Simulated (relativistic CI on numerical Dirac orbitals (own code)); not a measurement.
# Es³⁺: one ion under different settings, part 2 of 2

How much do the settings matter for Es³⁺? One ion, several inputs.

Calculated with an in-house relativistic CI code, version 3; Dirac-Coulomb-Breit CI, KLI orbitals optimised for each configuration. Earlier steps stand in the parts before.

## Step 6: QED terms off

The run's settings:

```ini
atom Es  Z=99  charge=3  electrons=96
nucleus A=252  rms_radius_fm=5.8505
hamiltonian dirac-coulomb  breit=on  qed=off  c_scale=1
orbitals kli  potential=per-configuration
slater_scale 1
correlation none
mixing on
grid step=0.0125 r_max=64.9
scf mixing=0.4 start=green max_iterations=150 tolerance=2e-08 node_fill=0.05
configurations
  [Rn] 5f10
  [Xe] 4f14 5d10 5f12 6s2 6p4
end
```

Main fields:

```text
{
  "status": "converged",
  "levels [i, E_cm, J2, conf, term, w_term]": [
    [0, 0, 16, "5f10 6p6", "5I", 0.7977],
    [1, 10380.347, 14, "5f10 6p6", "5I", 0.9077],
    [2, 13576.037, 10, "5f10 6p6", "3G", 0.3757],
    [3, 14496.973, 12, "5f10 6p6", "5I", 0.6514],
    [4, 16736.421, 4, "5f10 6p6", "3D", 0.2668],
    [5, 20032.907, 10, "5f10 6p6", "5I", 0.5401],
    [6, 20322.722, 8, "5f10 6p6", "5I", 0.4535],
    [7, 21486.673, 8, "5f10 6p6", "5F", 0.623],
    "... 22 more rows left out ..."
  ],
  "total_energy [Ha]": -33902.183857,
  "n_levels_all": 278,
  "overlap": 2.13196e-11,
  "scf_iterations": [13, 13],
  "orbital_energies [Ha]": {"1s": -5089.14, "2s": -978.778, "2p1/2": -947.404, "2p3/2": -744.01, "3s": -253.736, "3p1/2": -239.12, "3p3/2": -191.38, "3d3/2": -168.392, "3d5/2": -159.15, "4s": -68.4151, "4p1/2": -61.617, "4p3/2": -48.7039, "4d3/2": -37.9739, "4d5/2": -35.6651, "4f5/2": -21.5416, "4f7/2": -20.9053, "5s": -16.6099, "5p1/2": -13.8239, "5p3/2": -10.5461, "5d3/2": -6.46688, "5d5/2": -5.98173, "6s": -3.45088, "5f5/2": -1.54904, "5f7/2": -1.48039, "6p1/2": -2.60767, "6p3/2": -2.06454},
  "configurations [conf, odd, states, E_av_Ha, breit_Ha, qed_Ha]": [
    ["5f10 6p6", 0, 1001, -33951.2636, 49.32, 0],
    ["5f12 6p4", 0, 1365, -33949.53679, 49.31, 0]
  ],
  "scf_steps of the first configuration [iteration, E_Ha, residual, outer_eigenvalue_Ha]": [
    [1, -33877.54271, 3.58, -3.969],
    [2, -33945.1711, 1.26, -2.452],
    [3, -33950.46762, 0.427, -2.102],
    [4, -33951.1449, 0.168, -2.145],
    [5, -33951.26092, 0.0386, -2.08],
    [6, -33951.25976, 0.0126, -2.058],
    [7, -33951.26426, 0.00323, -2.065],
    [8, -33951.2637, 0.000418, -2.065],
    [9, -33951.26365, 0.000228, -2.065],
    [10, -33951.2636, 3.85e-06, -2.065],
    [11, -33951.2636, 1.29e-07, -2.065],
    [12, -33951.2636, 1.25e-07, -2.065],
    [13, -33951.2636, 3.87e-09, -2.065]
  ]
}
```

It took 0.32 s on 1 thread of Neoverse-V1, shared host.

## Step 7: Potential mixing 0.001

The run's settings:

```ini
atom Es  Z=99  charge=3  electrons=96
nucleus A=252  rms_radius_fm=5.8505
hamiltonian dirac-coulomb  breit=on  qed=on  c_scale=1
orbitals kli  potential=per-configuration
slater_scale 1
correlation none
mixing on
grid step=0.0125 r_max=64.9
scf mixing=0.001 start=green max_iterations=93 tolerance=2e-08 node_fill=0.05
configurations
  [Rn] 5f10
  [Xe] 4f14 5d10 5f12 6s2 6p4
end
```

Main fields:

```text
{
  "status": "converged",
  "levels [i, E_cm, J2, conf, term, w_term]": [
    [0, 0, 16, "5f10 6p6", "5I", 0.7969],
    [1, 10425.091, 14, "5f10 6p6", "5I", 0.9073],
    [2, 13575.608, 10, "5f10 6p6", "3G", 0.3767],
    [3, 14533.732, 12, "5f10 6p6", "5I", 0.6483],
    [4, 16729.864, 4, "5f10 6p6", "3D", 0.2671],
    [5, 20090.458, 10, "5f10 6p6", "5I", 0.5394],
    [6, 20361.82, 8, "5f10 6p6", "5I", 0.4472],
    [7, 21512.396, 8, "5f10 6p6", "5F", 0.6177],
    "... 22 more rows left out ..."
  ],
  "total_energy [Ha]": -33866.935728,
  "n_levels_all": 278,
  "overlap": 2.1319e-11,
  "scf_iterations": [27, 28],
  "orbital_energies [Ha]": {"1s": -5089.14, "2s": -978.778, "2p1/2": -947.404, "2p3/2": -744.01, "3s": -253.736, "3p1/2": -239.12, "3p3/2": -191.38, "3d3/2": -168.392, "3d5/2": -159.15, "4s": -68.4151, "4p1/2": -61.617, "4p3/2": -48.7039, "4d3/2": -37.9739, "4d5/2": -35.6651, "4f5/2": -21.5416, "4f7/2": -20.9053, "5s": -16.6099, "5p1/2": -13.8239, "5p3/2": -10.5461, "5d3/2": -6.46688, "5d5/2": -5.98173, "6s": -3.45088, "5f5/2": -1.54904, "5f7/2": -1.48039, "6p1/2": -2.60767, "6p3/2": -2.06454},
  "configurations [conf, odd, states, E_av_Ha, breit_Ha, qed_Ha]": [
    ["5f10 6p6", 0, 1001, -33951.2636, 49.32, 35.25],
    ["5f12 6p4", 0, 1365, -33949.53679, 49.31, 35.25]
  ],
  "scf_steps of the first configuration [iteration, E_Ha, residual, outer_eigenvalue_Ha]": [
    [1, -33877.54271, 3.58, -3.969],
    [2, -33877.78994, 3.57, -3.964],
    [3, -33945.95773, 0.992, -1.99],
    [4, -33948.6451, 0.861, -2.215],
    [5, -33947.82626, 0.659, -2.066],
    [6, -33947.93086, 0.656, -2.069],
    [7, -33951.13664, 0.186, -2.138],
    [8, -33951.10712, 0.207, -2.144],
    [9, -33951.10765, 0.206, -2.144],
    [10, -33951.26145, 0.00558, -2.063],
    ["...", "...", "...", "..."],
    [18, -33951.2636, 1.56e-05, -2.065],
    [19, -33951.2636, 9.81e-06, -2.065],
    [20, -33951.2636, 8.69e-07, -2.065],
    [21, -33951.2636, 8.6e-07, -2.065],
    [22, -33951.2636, 3.23e-08, -2.065],
    [23, -33951.2636, 3.4e-08, -2.065],
    [24, -33951.2636, 3.52e-08, -2.065],
    [25, -33951.2636, 2.77e-08, -2.065],
    [26, -33951.2636, 2.73e-08, -2.065],
    [27, -33951.2636, 1.22e-08, -2.065]
  ]
}
```

It took 0.53 s on 1 thread of Neoverse-V1, shared host.

The value lies outside the usual range, yet the result is unchanged in this case.

## Step 8: Slater scale 0

The run's settings:

```ini
atom Es  Z=99  charge=3  electrons=96
nucleus A=252  rms_radius_fm=5.8505
hamiltonian dirac-coulomb  breit=on  qed=on  c_scale=1
orbitals kli  potential=per-configuration
slater_scale 0
correlation none
mixing on
grid step=0.0125 r_max=64.9
scf mixing=0.4 start=green max_iterations=53 tolerance=2e-08 node_fill=0.05
configurations
  [Rn] 5f10
  [Xe] 4f14 5d10 5f12 6s2 6p4
end
```

Main fields:

```text
{
  "status": "converged",
  "levels [i, E_cm, J2, conf, term, w_term]": [
    [0, 0, 16, "5f10 6p6", "3K", 0.4525],
    [1, 87.256504, 10, "5f10 6p6", "3G", 0.4452],
    [2, 87.636623, 12, "5f10 6p6", "3H", 0.4788],
    [3, 120.32318, 8, "5f10 6p6", "3F", 0.409],
    [4, 129.18227, 8, "5f10 6p6", "3F", 0.4108],
    [5, 130.87715, 4, "5f10 6p6", "3D", 0.2762],
    [6, 167.53354, 4, "5f10 6p6", "1D", 0.2787],
    [7, 220.40859, 0, "5f10 6p6", "3P", 0.5952],
    "... 22 more rows left out ..."
  ],
  "total_energy [Ha]": -33866.795034,
  "n_levels_all": 278,
  "overlap": 2.13196e-11,
  "scf_iterations": [13, 13],
  "orbital_energies [Ha]": {"1s": -5089.14, "2s": -978.778, "2p1/2": -947.404, "2p3/2": -744.01, "3s": -253.736, "3p1/2": -239.12, "3p3/2": -191.38, "3d3/2": -168.392, "3d5/2": -159.15, "4s": -68.4151, "4p1/2": -61.617, "4p3/2": -48.7039, "4d3/2": -37.9739, "4d5/2": -35.6651, "4f5/2": -21.5416, "4f7/2": -20.9053, "5s": -16.6099, "5p1/2": -13.8239, "5p3/2": -10.5461, "5d3/2": -6.46688, "5d5/2": -5.98173, "6s": -3.45088, "5f5/2": -1.54904, "5f7/2": -1.48039, "6p1/2": -2.60767, "6p3/2": -2.06454},
  "configurations [conf, odd, states, E_av_Ha, breit_Ha, qed_Ha]": [
    ["5f10 6p6", 0, 1001, -33951.2636, 49.32, 35.25],
    ["5f12 6p4", 0, 1365, -33949.53679, 49.31, 35.25]
  ],
  "scf_steps of the first configuration [iteration, E_Ha, residual, outer_eigenvalue_Ha]": [
    [1, -33877.54271, 3.58, -3.969],
    [2, -33945.1711, 1.26, -2.452],
    [3, -33950.46762, 0.427, -2.102],
    [4, -33951.1449, 0.168, -2.145],
    [5, -33951.26092, 0.0386, -2.08],
    [6, -33951.25976, 0.0126, -2.058],
    [7, -33951.26426, 0.00323, -2.065],
    [8, -33951.2637, 0.000418, -2.065],
    [9, -33951.26365, 0.000228, -2.065],
    [10, -33951.2636, 3.85e-06, -2.065],
    [11, -33951.2636, 1.29e-07, -2.065],
    [12, -33951.2636, 1.25e-07, -2.065],
    [13, -33951.2636, 3.87e-09, -2.065]
  ]
}
```

Run time: 0.35 s. Hardware: 1 thread of Neoverse-V1, shared host.

A bad setting: its result is shown only for the comparison.

## Step 9: Comparison

The summary covers parts 1 to 2.

| setting | total energy less usual (Ha) | largest shift of a level among the lowest eight of both runs, same label and place (cm⁻¹) | SCF iterations | time | lowest level | kind of change |
| --- | --- | --- | --- | --- | --- | --- |
| usual | 0 | 0 | 26 | 0.35 s | 5f10 6p6 5I8 | - |
| node fill 0, QED terms off, iteration limit 30 | -35.2 | 292 | 26 | 0.32 s | 5f10 6p6 5I8 | model term |
| Slater scale 1.2 | -0.0316 | 2930 | 26 | 0.35 s | 5f10 6p6 5I8 | model term |
| tolerance 0.0001, end of the grid 194.7 | -3.52e-06 | 0.0119 | 20 | 0.32 s | 5f10 6p6 5I8 | numerical |
| QED terms off | -35.2 | 57.6 | 26 | 0.32 s | 5f10 6p6 5I8 | model term |
| potential mixing 0.001 | 0 | 0 | 55 | 0.53 s | 5f10 6p6 5I8 | extreme, harmless here |
| Slater scale 0 | 0.141 | 16600 | 26 | 0.35 s | 5f10 6p6 [5f7/2^4] J=8 | unsound |

## Step 10: Summary of results

| quantity | value |
| --- | --- |
| lowest level, usual settings | 5f10 6p6 5I8 |
| total energy | -33866.9357 Ha |
| first excitation | 10425.1 cm⁻¹ |

**Reading.** Among the runs whose levels can be followed, they move most under «Slater scale 0» (unsound), by up to 16600 cm⁻¹. No visible change in the result comes from «tolerance 0.0001, end of the grid 194.7» or «potential mixing 0.001». «Potential mixing 0.001» costs 55 SCF iterations against 26. Only the listed configurations are in the model. Near neutrality, missing correlation can shift configurations against each other by thousands of cm⁻¹.
